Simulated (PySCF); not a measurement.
# 3,3-dimethylbutylamine (C6H15N): runs on many settings

Which settings matter for 3,3-dimethylbutylamine (C6H15N) (`CC(C)(C)CCN`)?

Computed with PySCF 2.14.0, with density-fitted response routines of our own, on a single molecule in the gas phase. Atoms are numbered from 0 throughout.

### Step 1. The starting structure

22 atoms, charge 0, multiplicity 1; geometry from: GFN2-xTB.

Bonds of the start (Å): C0–C1 1.53, C1–C2 1.53, C1–C3 1.53, C1–C4 1.54, C4–C5 1.54, C5–N6 1.45, C0–H7 1.09, C0–H8 1.09, C0–H9 1.09, C2–H10 1.09, C2–H11 1.09, C2–H12 1.09, C3–H13 1.09, C3–H14 1.09, C3–H15 1.09, C4–H16 1.10, C4–H17 1.10, C5–H18 1.09, C5–H19 1.09, N6–H20 1.02, N6–H21 1.02.

### Step 2. Nuclear shieldings: HSE06/STO-3G

The job: settings as JSON, then the geometry in Å.

```
{"job": {"kind": "nmr", "xc": "HSE06", "basis": "STO-3G", "pop": true, "grid": 3}, "charge": 0, "multiplicity": 1}
C     -1.236527    -1.631678     0.444729
C     -0.713548    -0.246588     0.046968
C     -1.063646     0.749444     1.154688
C     -1.393698     0.181600    -1.255264
C      0.810528    -0.355574    -0.136153
C      1.539183     0.934258    -0.540109
N      2.975249     0.771261    -0.699085
H     -1.009608    -2.363910    -0.327245
H     -2.314785    -1.606946     0.584512
H     -0.779540    -1.961840     1.375178
H     -0.546824     0.496436     2.077820
H     -2.134231     0.730186     1.347082
H     -0.790775     1.762441     0.871247
H     -1.115140    -0.481396    -2.071517
H     -1.119192     1.197926    -1.524945
H     -2.474815     0.144155    -1.139811
H      1.012733    -1.114077    -0.899738
H      1.246176    -0.713384     0.802698
H      1.152401     1.304509    -1.492034
H      1.388007     1.707093     0.216661
H      3.387121     0.443790     0.169360
H      3.170519     0.071680    -1.408638
```

With the program's defaults for keys left out, this is: GIAO HSE06/STO-3G NMR shielding, non-relativistic, gas phase.

Launch:

```sh
> OMP_NUM_THREADS=1 python probes_run.py task.json out
```

The driver reads the jobs from task.json and runs them one after another.

What it wrote:

```text
coarse grid: 16880 points
cycle   1  E = -288.5628245621  dE =  5.054e-01  |g| = 3.708e-01  |ddm| = 5.443e+00
cycle   2  E = -288.5811009280  dE = -1.828e-02  |g| = 2.900e-01  |ddm| = 8.626e-01
cycle   3  E = -288.6067227579  dE = -2.562e-02  |g| = 1.846e-02  |ddm| = 3.888e-01
cycle   4  E = -288.6068011159  dE = -7.836e-05  |g| = 8.816e-03  |ddm| = 3.419e-02
cycle   5  E = -288.6068248416  dE = -2.373e-05  |g| = 5.058e-04  |ddm| = 1.202e-02
cycle   6  E = -288.6068249073  dE = -6.567e-08  |g| = 2.442e-04  |ddm| = 1.009e-03
final grid: 245736 points
cycle   7  E = -288.5820197544  dE = -1.508e-05  |g| = 3.055e-03  |ddm| = 1.485e-02
cycle   8  E = -288.5820208606  dE = -1.106e-06  |g| = 2.434e-03  |ddm| = 7.532e-03
cycle   9  E = -288.5820227219  dE = -1.861e-06  |g| = 9.171e-05  |ddm| = 3.307e-03
cycle  10  E = -288.5820227242  dE = -2.304e-09  |g| = 2.976e-05  |ddm| = 1.596e-04
cycle  11  E = -288.5820227245  dE = -2.726e-10  |g| = 4.225e-06  |ddm| = 4.397e-05
converged SCF energy = -288.5820227245

GIAO shielding tensors (ppm)
atom      isotropic    diamagn.    paramagn.     s11        s22        s33       span
  0 C      207.903     245.273     -37.371    194.081    197.750    231.877     37.796
  1 C      201.750     242.970     -41.220    199.012    201.223    205.015      6.003
  2 C      210.755     246.459     -35.704    199.348    201.583    231.333     31.985
  3 C      210.741     245.994     -35.253    199.349    201.544    231.331     31.983
  4 C      198.779     247.652     -48.873    184.460    193.881    217.997     33.537
  5 C      194.494     246.240     -51.746    171.365    194.375    217.741     46.376
  6 N      281.921     304.085     -22.165    262.701    285.881    297.179     34.478
  7 H       32.215      32.000       0.216     27.160     29.393     40.092     12.932
  8 H       32.236      31.464       0.772     27.022     29.068     40.618     13.597
  9 H       32.215      32.109       0.106     27.162     29.388     40.095     12.933
 10 H       32.366      33.010      -0.644     27.581     29.211     40.307     12.726
 11 H       32.284      32.103       0.181     26.987     29.244     40.621     13.634
 12 H       32.224      33.346      -1.122     26.813     30.498     39.362     12.548
 13 H       32.364      32.598      -0.234     27.579     29.209     40.303     12.723
 14 H       32.223      33.070      -0.847     26.811     30.497     39.361     12.550
 15 H       32.284      31.809       0.476     26.988     29.244     40.621     13.633
 16 H       32.304      35.288      -2.984     26.277     32.224     38.412     12.135
 17 H       32.303      35.426      -3.124     26.276     32.221     38.411     12.135
 18 H       31.320      32.864      -1.545     24.375     32.628     36.957     12.581
 19 H       31.320      33.063      -1.743     24.377     32.623     36.960     12.583
 20 H       33.332      30.125       3.206     25.661     31.080     43.254     17.593
 21 H       33.333      30.052       3.281     25.665     31.080     43.254     17.590
```

It took 25 s on 1 thread of Arm Neoverse N1, shared host; peak memory 0.49 GiB.

The references, computed at this level on geometries of the same kind, shield at (ppm): 1H TMS 33.03, 13C TMS 235.9, 15N NH3 296.1. Their shielding less the atom's gives the shift. The references are single molecules in the gas phase, so shifts against H2O, NH3, PH3, H3PO4 or CFCl3 are not on the usual liquid scales and can be off by tens of ppm. Atoms listed in one row are averaged.

```csv
atoms,environment,σ (ppm),δ (ppm)
C5,sp3 CH2 bonded to N,194.5,41.4
C4,sp3 CH2,198.8,37.1
C1,quaternary sp3 carbon,201.8,34.1
"C0, C2, C3",methyl carbon,209.8,26.1
"H18, H19",hydrogen on an sp3 CH2 bonded to N,31.32,1.71
"H7, H8, H9, H10, H11 and 4 more",hydrogen on a methyl carbon,32.27,0.76
"H16, H17",hydrogen on an sp3 CH2,32.30,0.72
"H20, H21",hydrogen on an amine nitrogen,33.33,-0.31
N6,amine nitrogen,281.9,14.2
```

The run also stored atomic charges by several schemes (e):

```csv
atoms,Mulliken,IAO,Hirshfeld,ESP fit
"C0, C2, C3",-0.24,-0.39,-0.05,-0.51
C1,0.04,0.01,0.05,0.48
C4,-0.15,-0.27,-0.03,-0.16
C5,-0.08,-0.19,0.04,0.23
N6,-0.41,-0.44,-0.23,-0.89
```

Mayer bond orders: C0–C1 0.98, C1–C2 0.99, C1–C3 0.99, C1–C4 0.97, C4–C5 0.97, C5–N6 1.00.

### Step 3. Shielding tensors: CAM-B3LYP/def2-SVPD

Same as in step 2 but for these lines:

```diff
@@ -1,2 +1,2 @@
-{"job": {"kind": "nmr", "xc": "HSE06", "basis": "STO-3G", "pop": true, "grid": 3}, "charge": 0, "multiplicity": 1}
+{"job": {"kind": "nmr", "xc": "CAM-B3LYP", "basis": "def2-SVPD", "pop": true, "grid": 1, "scf": {"guess": "vsap"}}, "charge": 0, "multiplicity": 1}
 C     -1.236527    -1.631678     0.444729
```

Level: GIAO CAM-B3LYP/def2-SVPD NMR shielding, non-relativistic, gas phase.

What it wrote:

```text
final grid: 73280 points
cycle   1  E = -280.9112806184  dE =  8.662e+00  |g| = 5.478e+00  |ddm| = 7.789e+02
cycle   2  E = -252.1002221874  dE =  2.881e+01  |g| = 1.110e+01  |ddm| = 7.743e+02
cycle   3  E = -285.9883325717  dE = -3.389e+01  |g| = 4.264e+00  |ddm| = 6.847e+01
cycle   4  E = -288.7458723646  dE = -2.758e+00  |g| = 3.395e+00  |ddm| = 1.825e+01
cycle   5  E = -291.8992284191  dE = -3.153e+00  |g| = 7.746e-01  |ddm| = 1.639e+01
cycle   6  E = -292.0210017957  dE = -1.218e-01  |g| = 3.883e-01  |ddm| = 2.885e+00
cycle   7  E = -292.0532878179  dE = -3.229e-02  |g| = 1.495e-01  |ddm| = 2.717e+00
cycle   8  E = -292.0595210463  dE = -6.233e-03  |g| = 2.663e-02  |ddm| = 7.186e-01
cycle   9  E = -292.0596589569  dE = -1.379e-04  |g| = 1.305e-02  |ddm| = 2.390e-01
cycle  10  E = -292.0596974308  dE = -3.847e-05  |g| = 2.356e-03  |ddm| = 4.453e-02
cycle  11  E = -292.0596988939  dE = -1.463e-06  |g| = 5.534e-04  |ddm| = 1.600e-02
cycle  12  E = -292.0596989986  dE = -1.047e-07  |g| = 2.182e-04  |ddm| = 4.843e-03
cycle  13  E = -292.0596990142  dE = -1.561e-08  |g| = 5.939e-05  |ddm| = 1.859e-03
cycle  14  E = -292.0596990160  dE = -1.757e-09  |g| = 1.329e-05  |ddm| = 6.462e-04
cycle  15  E = -292.0596990161  dE = -1.247e-10  |g| = 6.572e-06  |ddm| = 1.926e-04
converged SCF energy = -292.0596990161

GIAO shielding tensors (ppm)
atom      isotropic    diamagn.    paramagn.     s11        s22        s33       span
  0 C      161.386     257.133     -95.747    141.872    148.512    193.775     51.904
  1 C      162.802     298.812    -136.010    159.608    162.249    166.548      6.940
  2 C      167.761     262.544     -94.783    151.243    158.489    193.552     42.309
  3 C      167.733     261.219     -93.486    151.244    158.403    193.551     42.307
  4 C      137.981     269.397    -131.416    114.457    127.645    171.840     57.383
  5 C      153.421     230.910     -77.489    130.783    153.245    176.234     45.451
  6 N      234.060     232.018       2.042    209.157    240.790    252.233     43.076
  7 H       30.943      32.641      -1.698     27.576     28.562     36.691      9.115
  8 H       31.053      27.743       3.310     27.633     28.380     37.146      9.513
  9 H       30.943      33.662      -2.719     27.580     28.556     36.693      9.113
 10 H       31.166      35.535      -4.369     27.802     28.500     37.196      9.394
 11 H       31.072      29.832       1.240     27.531     28.741     36.945      9.415
 12 H       30.786      36.875      -6.089     26.632     29.727     35.997      9.365
 13 H       31.163      34.250      -3.087     27.799     28.498     37.192      9.393
 14 H       30.784      36.579      -5.795     26.629     29.728     35.996      9.367
 15 H       31.072      29.411       1.662     27.532     28.741     36.944      9.411
 16 H       30.621      40.835     -10.214     27.243     31.049     33.570      6.327
 17 H       30.619      41.590     -10.971     27.243     31.045     33.570      6.327
 18 H       29.206      34.617      -5.411     22.953     31.940     32.725      9.772
 19 H       29.206      35.007      -5.802     22.953     31.939     32.725      9.771
 20 H       31.403      19.637      11.766     25.133     29.329     39.745     14.612
 21 H       31.404      19.339      12.064     25.136     29.330     39.745     14.609
```

Run time: 88 s. Hardware: 1 thread of Arm Neoverse N1, shared host; peak memory 1.2 GiB.

This run: δ C4 55.1, C5 39.7, C1 30.3, C0 27.5, H18 2.74, H16 1.32 ppm (means over like atoms).

(Part 1 of 4 ends here.)
